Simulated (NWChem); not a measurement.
|  | SMILES | formula | geometry optimised at |
|---|---|---|---|
| A | SS | H2S2 | PBE0/def2-SVP |
| B | c1cn[nH]c1 | C3H4N2 | PBE0/def2-SVP |
| C | F[Si]F | SiF2, singlet | B3LYP/6-31G* (spherical d) |
| D | [CH3][AlH][CH3] | C2H7Al | PBE-D3(BJ)/def2-SVP |

Task: Rank by lowest singlet excitation energy, lowest first, as NWChem gives it at PBE/def2-SVPD, TDA.

Result: A (4.44 eV), D (4.98 eV), C (5.69 eV), B (6.34 eV)
